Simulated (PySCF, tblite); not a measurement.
# C2HBrO: diradical character, part 3 of 4

tblite 0.8.0 and PySCF 2.14.0. Atoms count from 0.

### 14 Diradical character: HF/def2-SVP, geometry of multiplicity 1

The job: settings as JSON, then the geometry in Å.

```
{"job": {"kind": "bs", "xc": "HF", "basis": "def2-SVP", "rks": true, "grid": 1}, "charge": 0, "high_spin_multiplicity": 3}
C      0.686549    -0.442211     0.371266
Br     2.257199     0.394927     0.098483
C     -0.629983    -0.088383    -0.049886
O     -1.640874    -0.730174     0.177211
H     -0.655648     0.871547    -0.631441
```

With the program's defaults for keys left out, this is: HF/def2-SVP high-spin, broken-symmetry and restricted single points, gas phase.

The log of the run:

```text
high-spin state, multiplicity 3
final grid: 52072 points
cycle   1  E = -2722.8283448381  dE = -3.327e-01  |g| = 5.870e-01  |ddm| = 1.907e+00
cycle   2  E = -2722.9032731423  dE = -7.493e-02  |g| = 5.455e-01  |ddm| = 1.071e+00
cycle   3  E = -2723.0323025467  dE = -1.290e-01  |g| = 8.238e-02  |ddm| = 5.426e-01
cycle   4  E = -2723.0466040500  dE = -1.430e-02  |g| = 5.083e-02  |ddm| = 1.944e-01
cycle   5  E = -2723.0530793374  dE = -6.475e-03  |g| = 3.133e-02  |ddm| = 1.479e-01
cycle   6  E = -2723.0562315481  dE = -3.152e-03  |g| = 1.937e-02  |ddm| = 1.156e-01
cycle   7  E = -2723.0573608289  dE = -1.129e-03  |g| = 1.422e-02  |ddm| = 5.352e-02
cycle   8  E = -2723.0581503610  dE = -7.895e-04  |g| = 1.093e-02  |ddm| = 4.141e-02
cycle   9  E = -2723.0589507793  dE = -8.004e-04  |g| = 4.732e-03  |ddm| = 6.762e-02
cycle  10  E = -2723.0590652887  dE = -1.145e-04  |g| = 1.510e-03  |ddm| = 2.818e-02
cycle  11  E = -2723.0590722887  dE = -7.000e-06  |g| = 6.479e-04  |ddm| = 6.412e-03
cycle  12  E = -2723.0590733396  dE = -1.051e-06  |g| = 3.647e-04  |ddm| = 2.167e-03
cycle  13  E = -2723.0590736777  dE = -3.381e-07  |g| = 1.472e-04  |ddm| = 1.872e-03
cycle  14  E = -2723.0590737213  dE = -4.356e-08  |g| = 5.639e-05  |ddm| = 6.486e-04
cycle  15  E = -2723.0590737286  dE = -7.301e-09  |g| = 2.305e-05  |ddm| = 2.499e-04
converged SCF energy = -2723.0590737286

broken-symmetry state, M_S = 0, start: spins of the second site flipped
final grid: 25344 points
cycle   1  E = -2723.0207192957  dE = -1.732e-02  |g| = 5.395e-02  |ddm| = 2.009e-01
cycle   2  E = -2723.0247855964  dE = -4.066e-03  |g| = 3.293e-02  |ddm| = 9.452e-02
cycle   3  E = -2723.0269032556  dE = -2.118e-03  |g| = 2.413e-02  |ddm| = 6.067e-02
cycle   4  E = -2723.0283131314  dE = -1.410e-03  |g| = 1.735e-02  |ddm| = 5.174e-02
cycle   5  E = -2723.0295208954  dE = -1.208e-03  |g| = 1.108e-02  |ddm| = 5.799e-02
cycle   6  E = -2723.0301607905  dE = -6.399e-04  |g| = 6.641e-03  |ddm| = 5.107e-02
cycle   7  E = -2723.0303784396  dE = -2.176e-04  |g| = 1.488e-03  |ddm| = 4.352e-02
cycle   8  E = -2723.0303853410  dE = -6.901e-06  |g| = 8.159e-04  |ddm| = 6.098e-03
cycle   9  E = -2723.0303868069  dE = -1.466e-06  |g| = 4.392e-04  |ddm| = 2.703e-03
cycle  10  E = -2723.0303874814  dE = -6.745e-07  |g| = 2.825e-04  |ddm| = 1.944e-03
cycle  11  E = -2723.0303879125  dE = -4.312e-07  |g| = 2.280e-04  |ddm| = 1.403e-03
cycle  12  E = -2723.0303882351  dE = -3.226e-07  |g| = 2.126e-04  |ddm| = 1.042e-03
cycle  13  E = -2723.0303887350  dE = -4.999e-07  |g| = 1.951e-04  |ddm| = 1.681e-03
cycle  14  E = -2723.0303897676  dE = -1.033e-06  |g| = 1.599e-04  |ddm| = 4.093e-03
cycle  15  E = -2723.0303906656  dE = -8.981e-07  |g| = 1.123e-04  |ddm| = 4.923e-03
cycle  16  E = -2723.0303912534  dE = -5.877e-07  |g| = 5.534e-05  |ddm| = 6.259e-03
cycle  17  E = -2723.0303913163  dE = -6.293e-08  |g| = 1.871e-05  |ddm| = 2.180e-03
cycle  18  E = -2723.0303913196  dE = -3.324e-09  |g| = 8.717e-06  |ddm| = 4.777e-04
converged SCF energy = -2723.0303913196

<S^2> high spin = 2.1897, broken symmetry = 1.1609
E(HS) - E(BS) = -6295.06 cm-1
J_noodleman = 6295.06 cm-1
J_unprojected = 3147.53 cm-1
J_yamaguchi = 6118.63 cm-1

restricted closed-shell singlet
final grid: 25344 points
cycle   1  E = -2722.9659281529  dE = -3.209e-02  |g| = 2.217e-01  |ddm| = 6.434e-01
cycle   2  E = -2722.9709996232  dE = -5.071e-03  |g| = 1.689e-01  |ddm| = 3.305e-01
cycle   3  E = -2722.9772930846  dE = -6.293e-03  |g| = 2.495e-02  |ddm| = 1.375e-01
cycle   4  E = -2722.9775888382  dE = -2.958e-04  |g| = 1.025e-02  |ddm| = 4.318e-02
cycle   5  E = -2722.9776909523  dE = -1.021e-04  |g| = 3.829e-03  |ddm| = 3.567e-02
cycle   6  E = -2722.9777037854  dE = -1.283e-05  |g| = 1.462e-03  |ddm| = 1.278e-02
cycle   7  E = -2722.9777056019  dE = -1.816e-06  |g| = 6.028e-04  |ddm| = 4.046e-03
cycle   8  E = -2722.9777060758  dE = -4.739e-07  |g| = 3.439e-04  |ddm| = 2.021e-03
cycle   9  E = -2722.9777063803  dE = -3.046e-07  |g| = 3.056e-04  |ddm| = 1.316e-03
cycle  10  E = -2722.9777067556  dE = -3.753e-07  |g| = 2.823e-04  |ddm| = 1.646e-03
cycle  11  E = -2722.9777078975  dE = -1.142e-06  |g| = 2.116e-04  |ddm| = 6.049e-03
cycle  12  E = -2722.9777088760  dE = -9.785e-07  |g| = 1.116e-04  |ddm| = 8.920e-03
cycle  13  E = -2722.9777090415  dE = -1.655e-07  |g| = 5.326e-05  |ddm| = 4.009e-03
cycle  14  E = -2722.9777090600  dE = -1.854e-08  |g| = 1.940e-05  |ddm| = 1.470e-03
cycle  15  E = -2722.9777090609  dE = -9.245e-10  |g| = 7.597e-06  |ddm| = 2.859e-04
converged SCF energy = -2722.9777090609
```

Wall time 1.9 s (1 thread of Intel Xeon Platinum 8488C, shared host); peak memory 0.4 GiB.

The high-spin determinant is itself spin-contaminated (⟨S²⟩ 2.19 against 2.00), which the projection doesn't allow for.

From this job:

| quantity | value |
| --- | --- |
| J (Yamaguchi) | 6119 cm⁻¹ |
| low less high spin, projected | 38.3 kcal/mol |
| closed shell less high spin (no spin gap: the broken-symmetry state lies far lower) | 51.1 kcal/mol |

### 15 Diradical character: TPSSh/def2-SVP, geometry of multiplicity 1

The job: settings as JSON, then the geometry in Å.

```
{"job": {"kind": "bs", "xc": "TPSSh", "basis": "def2-SVP", "rks": true, "grid": 2}, "charge": 0, "high_spin_multiplicity": 3}
C      0.686549    -0.442211     0.371266
Br     2.257199     0.394927     0.098483
C     -0.629983    -0.088383    -0.049886
O     -1.640874    -0.730174     0.177211
H     -0.655648     0.871547    -0.631441
```

Level: TPSSh/def2-SVP high-spin, broken-symmetry and restricted single points, gas phase.

The log of the run:

```text
high-spin state, multiplicity 3
final grid: 52072 points
cycle   1  E = -2725.5475770349  dE = -2.921e-02  |g| = 1.266e-01  |ddm| = 4.571e-01
cycle   2  E = -2725.5426963204  dE =  4.881e-03  |g| = 1.639e-01  |ddm| = 2.593e-01
cycle   3  E = -2725.5533421763  dE = -1.065e-02  |g| = 5.324e-02  |ddm| = 1.948e-01
cycle   4  E = -2725.5547230059  dE = -1.381e-03  |g| = 1.982e-02  |ddm| = 6.088e-02
cycle   5  E = -2725.5549623561  dE = -2.394e-04  |g| = 1.093e-02  |ddm| = 4.544e-02
cycle   6  E = -2725.5550900671  dE = -1.277e-04  |g| = 4.366e-03  |ddm| = 2.247e-02
cycle   7  E = -2725.5551024141  dE = -1.235e-05  |g| = 7.929e-04  |ddm| = 6.087e-03
cycle   8  E = -2725.5551034719  dE = -1.058e-06  |g| = 4.028e-04  |ddm| = 2.416e-03
cycle   9  E = -2725.5551036341  dE = -1.623e-07  |g| = 1.082e-04  |ddm| = 9.273e-04
cycle  10  E = -2725.5551036502  dE = -1.605e-08  |g| = 2.615e-05  |ddm| = 3.880e-04
cycle  11  E = -2725.5551036509  dE = -6.985e-10  |g| = 9.308e-06  |ddm| = 6.435e-05
converged SCF energy = -2725.5551036509

broken-symmetry state, M_S = 0, start: spins of the second site flipped
final grid: 52072 points
cycle   1  E = -2725.5413445234  dE = -4.700e-03  |g| = 1.992e-02  |ddm| = 1.864e-01
cycle   2  E = -2725.5411791065  dE =  1.654e-04  |g| = 3.397e-02  |ddm| = 8.290e-02
cycle   3  E = -2725.5418359521  dE = -6.568e-04  |g| = 5.503e-03  |ddm| = 4.804e-02
cycle   4  E = -2725.5418605188  dE = -2.457e-05  |g| = 7.819e-03  |ddm| = 1.366e-02
cycle   5  E = -2725.5418916018  dE = -3.108e-05  |g| = 2.341e-03  |ddm| = 1.066e-02
cycle   6  E = -2725.5418967340  dE = -5.132e-06  |g| = 1.234e-03  |ddm| = 4.887e-03
cycle   7  E = -2725.5418978225  dE = -1.089e-06  |g| = 5.003e-04  |ddm| = 2.479e-03
cycle   8  E = -2725.5418980550  dE = -2.325e-07  |g| = 1.481e-04  |ddm| = 1.054e-03
cycle   9  E = -2725.5418981145  dE = -5.953e-08  |g| = 9.358e-05  |ddm| = 6.020e-04
cycle  10  E = -2725.5418981756  dE = -6.110e-08  |g| = 7.257e-05  |ddm| = 7.183e-04
cycle  11  E = -2725.5418982438  dE = -6.813e-08  |g| = 6.544e-05  |ddm| = 9.018e-04
cycle  12  E = -2725.5418983749  dE = -1.312e-07  |g| = 5.088e-05  |ddm| = 2.091e-03
cycle  13  E = -2725.5418985293  dE = -1.544e-07  |g| = 2.210e-05  |ddm| = 4.408e-03
cycle  14  E = -2725.5418985432  dE = -1.388e-08  |g| = 1.882e-05  |ddm| = 1.320e-03
cycle  15  E = -2725.5418985447  dE = -1.467e-09  |g| = 8.649e-06  |ddm| = 4.605e-04
converged SCF energy = -2725.5418985447

<S^2> high spin = 2.0183, broken symmetry = 1.0136
E(HS) - E(BS) = -2898.19 cm-1
J_noodleman = 2898.19 cm-1
J_unprojected = 1449.09 cm-1
J_yamaguchi = 2884.53 cm-1

restricted closed-shell singlet
final grid: 52072 points
cycle   1  E = -2725.1172537404  dE =  3.640e-01  |g| = 1.116e+00  |ddm| = 2.437e+00
cycle   2  E = -2716.1406729752  dE =  8.977e+00  |g| = 4.455e+00  |ddm| = 6.499e+00
cycle   3  E = -2725.2257233087  dE = -9.085e+00  |g| = 9.772e-01  |ddm| = 5.925e+00
cycle   4  E = -2725.4638853802  dE = -2.382e-01  |g| = 4.042e-01  |ddm| = 1.404e+00
cycle   5  E = -2725.4899575200  dE = -2.607e-02  |g| = 2.257e-01  |ddm| = 6.778e-01
cycle   6  E = -2725.5021797263  dE = -1.222e-02  |g| = 9.676e-02  |ddm| = 4.224e-01
cycle   7  E = -2725.5053806496  dE = -3.201e-03  |g| = 2.600e-02  |ddm| = 1.882e-01
cycle   8  E = -2725.5056145235  dE = -2.339e-04  |g| = 1.376e-02  |ddm| = 9.980e-02
cycle   9  E = -2725.5056480807  dE = -3.356e-05  |g| = 1.266e-02  |ddm| = 5.629e-02
cycle  10  E = -2725.5056833563  dE = -3.528e-05  |g| = 8.016e-03  |ddm| = 2.475e-02
cycle  11  E = -2725.5057076337  dE = -2.428e-05  |g| = 1.219e-03  |ddm| = 3.845e-02
cycle  12  E = -2725.5057080311  dE = -3.974e-07  |g| = 5.065e-04  |ddm| = 3.229e-03
cycle  13  E = -2725.5057081018  dE = -7.064e-08  |g| = 9.477e-05  |ddm| = 1.127e-03
cycle  14  E = -2725.5057081047  dE = -2.967e-09  |g| = 2.621e-05  |ddm| = 2.579e-04
converged SCF energy = -2725.5057081047
```

It took 18 s on 1 thread of Intel Xeon Platinum 8488C, shared host; peak memory 0.4 GiB.

In short:

| quantity | value |
| --- | --- |
| J (Yamaguchi) | 2885 cm⁻¹ |
| low less high spin, projected | 16.6 kcal/mol |
| closed shell less high spin (no spin gap: the broken-symmetry state lies far lower) | 31.0 kcal/mol |

### 16 Diradical character: LC-wPBE/def2-SVP, geometry of multiplicity 1

The job: settings as JSON, then the geometry in Å.

```
{"job": {"kind": "bs", "xc": "LC-wPBE", "basis": "def2-SVP", "rks": true, "grid": 1}, "charge": 0, "high_spin_multiplicity": 3}
C      0.686549    -0.442211     0.371266
Br     2.257199     0.394927     0.098483
C     -0.629983    -0.088383    -0.049886
O     -1.640874    -0.730174     0.177211
H     -0.655648     0.871547    -0.631441
```

Method: LC-wPBE/def2-SVP high-spin, broken-symmetry and restricted single points, gas phase.

The log of the run:

```text
high-spin state, multiplicity 3
final grid: 25344 points
cycle   1  E = -2725.1579369912  dE = -2.389e-02  |g| = 1.057e-01  |ddm| = 2.697e-01
cycle   2  E = -2725.1616174434  dE = -3.680e-03  |g| = 7.144e-02  |ddm| = 1.167e-01
cycle   3  E = -2725.1632612207  dE = -1.644e-03  |g| = 1.985e-02  |ddm| = 5.049e-02
cycle   4  E = -2725.1642146047  dE = -9.534e-04  |g| = 1.684e-02  |ddm| = 4.788e-02
cycle   5  E = -2725.1646858417  dE = -4.712e-04  |g| = 5.695e-03  |ddm| = 4.219e-02
cycle   6  E = -2725.1648023501  dE = -1.165e-04  |g| = 2.888e-03  |ddm| = 2.121e-02
cycle   7  E = -2725.1648247640  dE = -2.241e-05  |g| = 1.393e-03  |ddm| = 8.662e-03
cycle   8  E = -2725.1648321465  dE = -7.382e-06  |g| = 6.565e-04  |ddm| = 5.547e-03
cycle   9  E = -2725.1648339041  dE = -1.758e-06  |g| = 1.740e-04  |ddm| = 3.564e-03
cycle  10  E = -2725.1648340099  dE = -1.058e-07  |g| = 7.277e-05  |ddm| = 8.629e-04
cycle  11  E = -2725.1648340245  dE = -1.454e-08  |g| = 3.669e-05  |ddm| = 2.800e-04
cycle  12  E = -2725.1648340288  dE = -4.326e-09  |g| = 1.551e-05  |ddm| = 1.813e-04
converged SCF energy = -2725.1648340288

broken-symmetry state, M_S = 0, start: spins of the second site flipped
final grid: 25344 points
cycle   1  E = -2725.1467931941  dE = -4.980e-03  |g| = 2.400e-02  |ddm| = 1.350e-01
cycle   2  E = -2725.1477613174  dE = -9.681e-04  |g| = 1.405e-02  |ddm| = 5.705e-02
cycle   3  E = -2725.1481358490  dE = -3.745e-04  |g| = 1.199e-02  |ddm| = 3.089e-02
cycle   4  E = -2725.1483587371  dE = -2.229e-04  |g| = 5.597e-03  |ddm| = 2.434e-02
cycle   5  E = -2725.1484591812  dE = -1.004e-04  |g| = 3.207e-03  |ddm| = 1.894e-02
cycle   6  E = -2725.1484866540  dE = -2.747e-05  |g| = 1.270e-03  |ddm| = 1.068e-02
cycle   7  E = -2725.1484930407  dE = -6.387e-06  |g| = 5.366e-04  |ddm| = 6.335e-03
cycle   8  E = -2725.1484938341  dE = -7.934e-07  |g| = 2.150e-04  |ddm| = 2.249e-03
cycle   9  E = -2725.1484939490  dE = -1.149e-07  |g| = 1.473e-04  |ddm| = 8.443e-04
cycle  10  E = -2725.1484940545  dE = -1.055e-07  |g| = 1.214e-04  |ddm| = 6.004e-04
cycle  11  E = -2725.1484941282  dE = -7.372e-08  |g| = 1.134e-04  |ddm| = 6.111e-04
cycle  12  E = -2725.1484942697  dE = -1.415e-07  |g| = 1.086e-04  |ddm| = 8.262e-04
cycle  13  E = -2725.1484945432  dE = -2.736e-07  |g| = 9.989e-05  |ddm| = 1.712e-03
cycle  14  E = -2725.1484950927  dE = -5.494e-07  |g| = 7.911e-05  |ddm| = 4.088e-03
cycle  15  E = -2725.1484952944  dE = -2.017e-07  |g| = 4.479e-05  |ddm| = 7.182e-03
cycle  16  E = -2725.1484954426  dE = -1.482e-07  |g| = 2.366e-05  |ddm| = 3.903e-03
cycle  17  E = -2725.1484956255  dE = -1.829e-07  |g| = 1.615e-05  |ddm| = 1.203e-03
cycle  18  E = -2725.1484956291  dE = -3.586e-09  |g| = 9.418e-06  |ddm| = 5.355e-04
converged SCF energy = -2725.1484956291

<S^2> high spin = 2.0311, broken symmetry = 1.0274
E(HS) - E(BS) = -3585.86 cm-1
J_noodleman = 3585.86 cm-1
J_unprojected = 1792.93 cm-1
J_yamaguchi = 3572.82 cm-1

restricted closed-shell singlet
final grid: 25344 points
cycle   1  E = -2725.0983956899  dE = -9.277e-03  |g| = 2.268e-01  |ddm| = 5.891e-01
cycle   2  E = -2725.0906879563  dE =  7.708e-03  |g| = 3.082e-01  |ddm| = 3.918e-01
cycle   3  E = -2725.1087441097  dE = -1.806e-02  |g| = 2.063e-02  |ddm| = 2.294e-01
cycle   4  E = -2725.1088757766  dE = -1.317e-04  |g| = 5.685e-03  |ddm| = 2.634e-02
cycle   5  E = -2725.1089170492  dE = -4.127e-05  |g| = 2.743e-03  |ddm| = 2.113e-02
cycle   6  E = -2725.1089258288  dE = -8.780e-06  |g| = 1.294e-03  |ddm| = 1.126e-02
cycle   7  E = -2725.1089279595  dE = -2.131e-06  |g| = 7.518e-04  |ddm| = 3.759e-03
cycle   8  E = -2725.1089296399  dE = -1.680e-06  |g| = 6.183e-04  |ddm| = 3.541e-03
cycle   9  E = -2725.1089311790  dE = -1.539e-06  |g| = 6.070e-04  |ddm| = 3.194e-03
cycle  10  E = -2725.1089325468  dE = -1.368e-06  |g| = 6.057e-04  |ddm| = 2.807e-03
cycle  11  E = -2725.1089344781  dE = -1.931e-06  |g| = 6.056e-04  |ddm| = 3.956e-03
cycle  12  E = -2725.1089346719  dE = -1.939e-07  |g| = 6.056e-04  |ddm| = 3.970e-04
cycle  13  E = -2725.1089351875  dE = -5.155e-07  |g| = 6.056e-04  |ddm| = 1.056e-03
cycle  14  E = -2725.1089355545  dE = -3.670e-07  |g| = 6.056e-04  |ddm| = 7.515e-04
cycle  15  E = -2725.1089241696  dE =  1.138e-05  |g| = 6.072e-04  |ddm| = 2.349e-02
cycle  16  E = -2725.1089191279  dE =  5.042e-06  |g| = 6.095e-04  |ddm| = 1.033e-02
cycle  17  E = -2725.1089191188  dE =  9.111e-09  |g| = 6.101e-04  |ddm| = 2.064e-05
cycle  18  E = -2725.1089048372  dE =  1.428e-05  |g| = 6.083e-04  |ddm| = 2.922e-02
cycle  19  E = -2725.1087993503  dE =  1.055e-04  |g| = 4.416e-03  |ddm| = 2.053e-01
cycle  20  E = -2725.1087474493  dE =  5.190e-05  |g| = 9.909e-03  |ddm| = 5.955e-02
cycle  21  E = -2725.1087157069  dE =  3.174e-05  |g| = 7.700e-03  |ddm| = 7.631e-02
cycle  22  E = -2725.1089477656  dE = -2.321e-04  |g| = 4.812e-03  |ddm| = 4.385e-01
cycle  23  E = -2725.1088625579  dE =  8.521e-05  |g| = 4.020e-03  |ddm| = 1.792e-01
cycle  24  E = -2725.1085844859  dE =  2.781e-04  |g| = 2.176e-02  |ddm| = 2.909e-01
cycle  25  E = -2725.1087474861  dE = -1.630e-04  |g| = 1.913e-02  |ddm| = 2.517e-01
cycle  26  E = -2725.1087407394  dE =  6.747e-06  |g| = 2.019e-02  |ddm| = 7.825e-03
cycle  27  E = -2725.1087426531  dE = -1.914e-06  |g| = 2.033e-02  |ddm| = 7.501e-03
cycle  28  E = -2725.1087947185  dE = -5.207e-05  |g| = 1.988e-02  |ddm| = 9.671e-02
cycle  29  E = -2725.1087297383  dE =  6.498e-05  |g| = 2.018e-02  |ddm| = 1.256e-01
cycle  30  E = -2725.1070639480  dE =  1.666e-03  |g| = 6.292e-02  |ddm| = 6.734e-01
cycle  31  E = -2725.1088767628  dE = -1.813e-03  |g| = 7.858e-03  |ddm| = 7.740e-01
cycle  32  E = -2725.1088958321  dE = -1.907e-05  |g| = 1.232e-02  |ddm| = 9.057e-02
cycle  33  E = -2725.1089110143  dE = -1.518e-05  |g| = 6.788e-04  |ddm| = 5.704e-02
cycle  34  E = -2725.1088992957  dE =  1.172e-05  |g| = 1.376e-03  |ddm| = 2.314e-02
cycle  35  E = -2725.1088934359  dE =  5.860e-06  |g| = 1.243e-03  |ddm| = 1.225e-02
SCF not converged, last energy = -2725.1088934359
restart with level shift 0.3
final grid: 25344 points
cycle   1  E = -2725.1040543095  dE = -1.494e-02  |g| = 1.371e-01  |ddm| = 4.091e-01
cycle   2  E = -2725.1063320707  dE = -2.278e-03  |g| = 1.036e-01  |ddm| = 1.693e-01
cycle   3  E = -2725.1084642019  dE = -2.132e-03  |g| = 2.167e-02  |ddm| = 6.926e-02
cycle   4  E = -2725.1087472647  dE = -2.831e-04  |g| = 9.704e-03  |ddm| = 4.321e-02
cycle   5  E = -2725.1088619101  dE = -1.146e-04  |g| = 5.389e-03  |ddm| = 2.785e-02
cycle   6  E = -2725.1089037053  dE = -4.180e-05  |g| = 3.140e-03  |ddm| = 1.819e-02
cycle   7  E = -2725.1089182702  dE = -1.456e-05  |g| = 1.758e-03  |ddm| = 1.043e-02
cycle   8  E = -2725.1089233134  dE = -5.043e-06  |g| = 1.030e-03  |ddm| = 6.076e-03
cycle   9  E = -2725.1089253750  dE = -2.062e-06  |g| = 7.192e-04  |ddm| = 3.534e-03
cycle  10  E = -2725.1089265592  dE = -1.184e-06  |g| = 6.073e-04  |ddm| = 2.437e-03
...
cycle  60  E = -2725.1088504728  dE =  2.394e-05  |g| = 3.728e-03  |ddm| = 4.202e-02
cycle  61  E = -2725.1088474593  dE =  3.014e-06  |g| = 2.077e-03  |ddm| = 1.170e-02
cycle  62  E = -2725.1088562770  dE = -8.818e-06  |g| = 1.423e-03  |ddm| = 1.665e-02
cycle  63  E = -2725.1088652907  dE = -9.014e-06  |g| = 1.647e-03  |ddm| = 1.894e-02
cycle  64  E = -2725.1088714116  dE = -6.121e-06  |g| = 1.193e-03  |ddm| = 1.182e-02
cycle  65  E = -2725.1088720276  dE = -6.160e-07  |g| = 5.856e-04  |ddm| = 1.341e-03
cycle  66  E = -2725.1088723723  dE = -3.447e-07  |g| = 5.846e-04  |ddm| = 7.690e-04
cycle  67  E = -2725.1088755345  dE = -3.162e-06  |g| = 6.963e-04  |ddm| = 7.128e-03
cycle  68  E = -2725.1088774892  dE = -1.955e-06  |g| = 6.150e-04  |ddm| = 4.012e-03
cycle  69  E = -2725.1088781030  dE = -6.137e-07  |g| = 5.649e-04  |ddm| = 1.266e-03
cycle  70  E = -2725.1088787059  dE = -6.029e-07  |g| = 5.668e-04  |ddm| = 1.255e-03
SCF not converged, last energy = -2725.1088787059
```

Run time: 34 s. Hardware: 1 thread of Intel Xeon Platinum 8488C, shared host; peak memory 0.4 GiB.

The closed-shell SCF did not converge, so its energy is left aside; the high-spin and broken-symmetry states did.

In short:

| quantity | value |
| --- | --- |
| J (Yamaguchi) | 3573 cm⁻¹ |
| low less high spin, projected | 20.7 kcal/mol |

(Continued in part 4 of 4.)
